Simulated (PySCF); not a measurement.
# GeH2I (SMILES [GeH2][I]): levels of theory compared

Wanted: a comparison of 6 runs (UHF/STO-3G, UHF/3-21G, U-r2SCAN/def2-SVP, UPBE0/def2-SVP, UB2PLYP/def2-TZVP, UTPSSh/def2-TZVP) of GeH2I. 

The results are computed with PySCF 2.14.0.

## (1) Starting point

The species is GeH2I (4 atoms), meant as a doublet with charge 0. As SMILES, `[GeH2][I]`. The coordinates come from a PBE0-D4/def2-TZVP relaxation.

Bond lengths: Ge1–I2 2.509 Å, Ge1–H3 1.546 Å, Ge1–H4 1.546 Å. Angles: I2–Ge1–H3 107.7°, I2–Ge1–H4 107.7°, H3–Ge1–H4 111.0°.

## (2) Energy and gradient at UHF/STO-3G (run 1)

Input file run.py:

```python
import pyscf.grad
from pyscf import gto, scf

molecule = gto.M(
    atom='''
Ge    -0.030800    -0.331300    -0.438800
I      1.489500    -0.164100     1.550100
H     -1.466600    -0.566900     0.084900
H      0.063500     1.001900    -1.216500
''',
    verbose=4,
    spin=1,
    max_memory=1860,
    charge=0,
    basis='sto-3g',
)

hf = scf.UHF(molecule)
hf.conv_tol = 1e-10
hf.kernel()
if not hf.converged:
    hf = hf.newton().run(hf.mo_coeff, hf.mo_occ)

e_final = hf.e_tot
print('E(%s) = %.9f' % ('HF', e_final))
grad = hf.Gradients().kernel()
hf.analyze()
```

Started as:

```
$ OMP_NUM_THREADS=1 python run.py
```

Standard output:

```text
PySCF version 2.14.0

[... 84 lines left out ...]
converged SCF energy = -8903.6156327468  <S^2> = 0.75281  2S+1 = 2.002808
[... 13 lines left out ...]
Nuclear Repulsion Energy =             396.693997974097726
[... 1 line left out ...]
Two-electron Energy =                 3817.255891916457585
[... 1 line left out ...]
DFT Exchange-Correlation Energy =     -253.841550681202534
[... 4 lines left out ...]
MO #2   energy= -400.541878916982  | -400.539626605684  occ= 1 | 1
[... 2 lines left out ...]
MO #47  energy= 0.479610463205906  | 0.522581638966843  occ= 0 | 0
[... 69 lines left out ...]
Dipole moment(X, Y, Z, Debye): -1.42581, -0.46191, -2.23305
```

Wall time 3.3 s (1 thread of Arm Neoverse V1, shared host); peak memory 0.12 GiB.

## (3) Energy and forces at UHF/3-21G (run 2)

Input file run.py:

```python
import pyscf.grad
from pyscf import gto, scf

molecule = gto.M(
    atom='Ge -0.030800 -0.331300 -0.438800; I 1.489500 -0.164100 1.550100; H -1.466600 -0.566900 0.084900; H 0.063500 1.001900 -1.216500',
    charge=0,
    verbose=3,
    basis='3-21g',
    max_memory=1860,
    spin=1,
)

mf = scf.UHF(molecule)
mf.conv_tol = 1e-10
mf.kernel()
if not mf.converged:
    mf = mf.newton().run(mf.mo_coeff, mf.mo_occ)

etot = mf.e_tot
print('Final energy', etot)
grad = mf.Gradients().kernel()
dip = mf.dip_moment()
pop, q = mf.mulliken_pop()
```

Started as:

```
$ OMP_NUM_THREADS=1 python run.py
```

Standard output:

```text
converged SCF energy = -8953.7857203121  <S^2> = 0.75341475  2S+1 = 2.0034118
Final energy -8953.785720312104
--------------- UHF gradients ---------------
         x                y                z
0 Ge     0.0212788402    -0.0042224906     0.0199028147
1 I    -0.0184283731    -0.0008229937    -0.0226589284
2 H    -0.0031152646     0.0007965781     0.0028110162
3 H     0.0002647974     0.0042489061    -0.0000549025
----------------------------------------------
Dipole moment(X, Y, Z, Debye): -1.42100, -0.34184, -2.08280
 ** Mulliken pop       alpha | beta **
pop of  0 Ge 1s        0.99993 | 0.99991
pop of  0 Ge 2s        0.99916 | 0.99904
pop of  0 Ge 3s        0.99885 | 0.99776
pop of  0 Ge 4s        0.43615 | 0.36139
pop of  0 Ge 5s        0.37527 | 0.21992
pop of  0 Ge 2px       0.99911 | 0.99906
pop of  0 Ge 2py       0.99920 | 0.99900
pop of  0 Ge 2pz       0.99911 | 0.99902
pop of  0 Ge 3px       0.99258 | 0.99213
pop of  0 Ge 3py       0.99356 | 0.99120
pop of  0 Ge 3pz       0.99230 | 0.99132
pop of  0 Ge 4px       0.29047 | 0.23253
pop of  0 Ge 4py       0.36438 | 0.14521
pop of  0 Ge 4pz       0.28073 | 0.17449
pop of  0 Ge 5px       0.11242 | 0.07031
pop of  0 Ge 5py       0.25066 | 0.06132
pop of  0 Ge 5pz       0.13681 | 0.04499
pop of  0 Ge 3dxy      0.99953 | 0.99952
pop of  0 Ge 3dyz      0.99768 | 0.99778
pop of  0 Ge 3dz^2     0.99921 | 0.99928
pop of  0 Ge 3dxz      0.99757 | 0.99777
pop of  0 Ge 3dx2-y2    0.99634 | 0.99676
pop of  1 I 1s        0.99994 | 0.99994
pop of  1 I 2s        0.99997 | 0.99997
pop of  1 I 3s        0.99827 | 0.99827
pop of  1 I 4s        0.99968 | 0.99967
pop of  1 I 5s        0.46446 | 0.46344
[... 18 lines of this table left out ...]
pop of  1 I 3dz^2     0.99997 | 0.99997
pop of  1 I 3dxz      0.99994 | 0.99994
pop of  1 I 3dx2-y2    0.99999 | 0.99999
pop of  1 I 4dxy      0.99995 | 0.99995
pop of  1 I 4dyz      0.99994 | 0.99992
pop of  1 I 4dz^2     0.99982 | 0.99981
pop of  1 I 4dxz      0.99959 | 0.99960
pop of  1 I 4dx2-y2    0.99991 | 0.99991
pop of  2 H 1s        0.20657 | 0.19497
pop of  2 H 2s        0.36754 | 0.37017
pop of  3 H 1s        0.20658 | 0.19498
pop of  3 H 2s        0.36753 | 0.37016
In total            44.00000 | 43.00000
 ** Mulliken atomic charges   ( Nelec_alpha | Nelec_beta ) **
charge of  0Ge =      0.51927  (    16.21102     15.26971 )
charge of  1I =     -0.24076  (    26.64075     26.60001 )
charge of  2H =     -0.13925  (     0.57411      0.56514 )
charge of  3H =     -0.13926  (     0.57411      0.56514 )
```

Run time: 3.3 s. Hardware: 1 thread of Arm Neoverse V1, shared host; peak memory 0.13 GiB.

Run 3 isn't shown in full; the table further down has it.

## (4) Energy and forces at UPBE0/def2-SVP (core potential) (run 4)

Input file input.py:

```python
import pyscf.grad
from pyscf import gto, dft

mol = gto.Mole()
mol.atom = '''
Ge      -0.030800      -0.331300      -0.438800
I        1.489500      -0.164100       1.550100
H       -1.466600      -0.566900       0.084900
H        0.063500       1.001900      -1.216500
'''
mol.max_memory = 1860
mol.verbose = 4
mol.basis = 'def2-svp'
mol.spin = 1
mol.ecp = {'I': 'def2-svp'}
mol.build()

mf = dft.UKS(mol, xc='pbe0')
mf.grids.level = 5
mf.conv_tol = 1e-10
mf.kernel()
if not mf.converged:
    mf = mf.newton().run(mf.mo_coeff, mf.mo_occ)

e_tot = mf.e_tot
print('E = %.10f Eh' % e_tot)
grad = mf.Gradients().kernel()
dip = mf.dip_moment()
pop, q = mf.mulliken_pop()
```

Started as:

```
$ OMP_NUM_THREADS=1 python input.py
```

Standard output:

```text
PySCF version 2.14.0

[... 113 lines left out ...]
converged SCF energy = -2375.38618702066  <S^2> = 0.75226225  2S+1 = 2.002261
[... 2 lines left out ...]
******** <class 'pyscf.grad.uks.Gradients'> for <class 'pyscf.dft.uks.UKS'> ********
unit = Eh/Bohr
grid_response = False
--------------- UKS gradients ---------------
         x                y                z
0 Ge     0.0002256022     0.0008819736     0.0013168853
1 I    -0.0010667440    -0.0001450074    -0.0014004976
2 H     0.0008035581     0.0000257265    -0.0002743466
3 H     0.0000367777    -0.0007738995     0.0003865167
----------------------------------------------
Dipole moment(X, Y, Z, Debye): -0.85730, -0.02354, -1.03636
 ** Mulliken pop       alpha | beta **
pop of  0 Ge 1s        0.99997 | 0.99997
pop of  0 Ge 2s        0.99983 | 0.99980
pop of  0 Ge 3s        0.99734 | 0.99672
[... 65 lines of this table left out ...]
In total            30.00000 | 29.00000
 ** Mulliken atomic charges   ( Nelec_alpha | Nelec_beta ) **
charge of  0Ge =      0.18844  (    16.29466     15.51690 )
charge of  1I =     -0.14859  (    12.63286     12.51573 )
charge of  2H =     -0.01992  (     0.53625      0.48368 )
charge of  3H =     -0.01993  (     0.53624      0.48368 )
```

Run time: 27 s. Hardware: 1 thread of Arm Neoverse V1, shared host; peak memory 0.68 GiB.

Run 5 isn't shown in full; the table further down has it.

## (5) Energy and forces at UTPSSh/def2-TZVP (core potential) (run 6)

Input file job.py:

```python
# [GeH2][I]
import pyscf.grad
from pyscf import gto, dft

mol = gto.Mole()
mol.atom = '''
Ge    -0.058204    -0.626066    -0.829212
I      2.814747    -0.310104     2.929264
H     -2.771472    -1.071286     0.160438
H      0.119998     1.893317    -2.298852
'''
mol.max_memory = 1860
mol.ecp = {'I': 'def2-svp'}
mol.spin = 1
mol.unit = 'bohr'
mol.basis = 'def2-tzvp'
mol.verbose = 4
mol.build()

ks = dft.UKS(mol, xc='tpssh')
ks.conv_tol = 1e-10
ks.grids.level = 5
ks.kernel()
if not ks.converged:
    ks = ks.newton().run(ks.mo_coeff, ks.mo_occ)

e_final = ks.e_tot
print('Final energy', e_final)
grad = ks.Gradients().kernel()
ks.analyze()
```

Started as:

```
$ OMP_NUM_THREADS=1 python job.py
```

Standard output:

```text
PySCF version 2.14.0

[... 115 lines left out ...]
converged SCF energy = -2375.78674224045  <S^2> = 0.75269443  2S+1 = 2.0026926
[... 14 lines left out ...]
Nuclear Repulsion Energy =             198.800058788180621
[... 2 lines left out ...]
Two-electron Coulomb Energy =         1337.148177084250165
[... 5 lines left out ...]
MO #2   energy= -49.6086558681502  | -49.6083694529719  occ= 1 | 1
[... 6 lines left out ...]
WARN: Weak orthogonality for localized orbitals 2.571673686103861e-09
[... 119 lines left out ...]
WARN: Weak orthogonality for localized orbitals 2.571673686103861e-09

 ** Mulliken pop alpha/beta on meta-lowdin orthogonal AOs **
 ** Mulliken pop       alpha | beta **
pop of  0 Ge 1s        0.99999 | 0.99999
pop of  0 Ge 2s        0.99985 | 0.99985
pop of  0 Ge 3s        0.99947 | 0.99946
[... 107 lines of this table left out ...]
In total            30.00000 | 29.00000
 ** Mulliken atomic charges   ( Nelec_alpha | Nelec_beta ) **
charge of  0Ge =     -0.87752  (    16.81148     16.06604 )
charge of  1I =      0.98997  (    12.08685     11.92317 )
charge of  2H =     -0.05592  (     0.55071      0.50521 )
charge of  3H =     -0.05653  (     0.55096      0.50557 )
Dipole moment(X, Y, Z, Debye): -0.71976, -0.07318, -0.93451
```

It took 1.9 min on 1 thread of Arm Neoverse V1, shared host; peak memory 1.1 GiB.

## (6) All runs side by side

```
run                               level  core potential  integration grid   energy (Eh)  dipole moment (D)  HOMO energy (eV)  LUMO energy (eV)  wall time
  1                          UHF/STO-3G               –                 –  -8903.615633               2.69             -6.47              4.08      3.3 s
  2                           UHF/3-21G               –                 –  -8953.785720               2.54             -8.90              0.05      3.3 s
  3  U-r2SCAN/def2-SVP (core potential)        def2-svp                 5  -2375.747265               1.30             -5.74             -3.91       54 s
  4     UPBE0/def2-SVP (core potential)        def2-svp                 5  -2375.386187               1.35             -6.45             -3.38       27 s
  5  UB2PLYP/def2-TZVP (core potential)        def2-svp                 5  -2375.365884               1.44             -7.36             -2.19       43 s
  6   UTPSSh/def2-TZVP (core potential)        def2-svp                 5  -2375.786742               1.18             -5.95             -3.83    1.9 min
```

## (7) Results

| quantity | value |
| --- | --- |
| run 6: total energy | -2375.78674 Eh |
| run 6: dipole moment | 1.18 D |
| run 6: HOMO energy (highest over α and β) | -5.95 eV |
| run 6: LUMO energy (lowest over α and β) | -3.83 eV |
| run 6: ⟨S²⟩ | 0.753 |
| run 6: largest force on an atom | 0.103 eV/Å |

The dipole moment (its size) runs from 1.18 D (UTPSSh/def2-TZVP) to 2.69 D (UHF/STO-3G). The two ends differ in method and basis and core potential. Totals of different functionals can't be ranked against each other. Some runs of one species differ in core potentials or relativity; totals across that change don't compare. In run 1 the basis is minimal, so the values are rough. In runs 1, 2 relativity is left out where basis or elements ask for it. All runs together took 4.1 min, the longest 1.9 min.
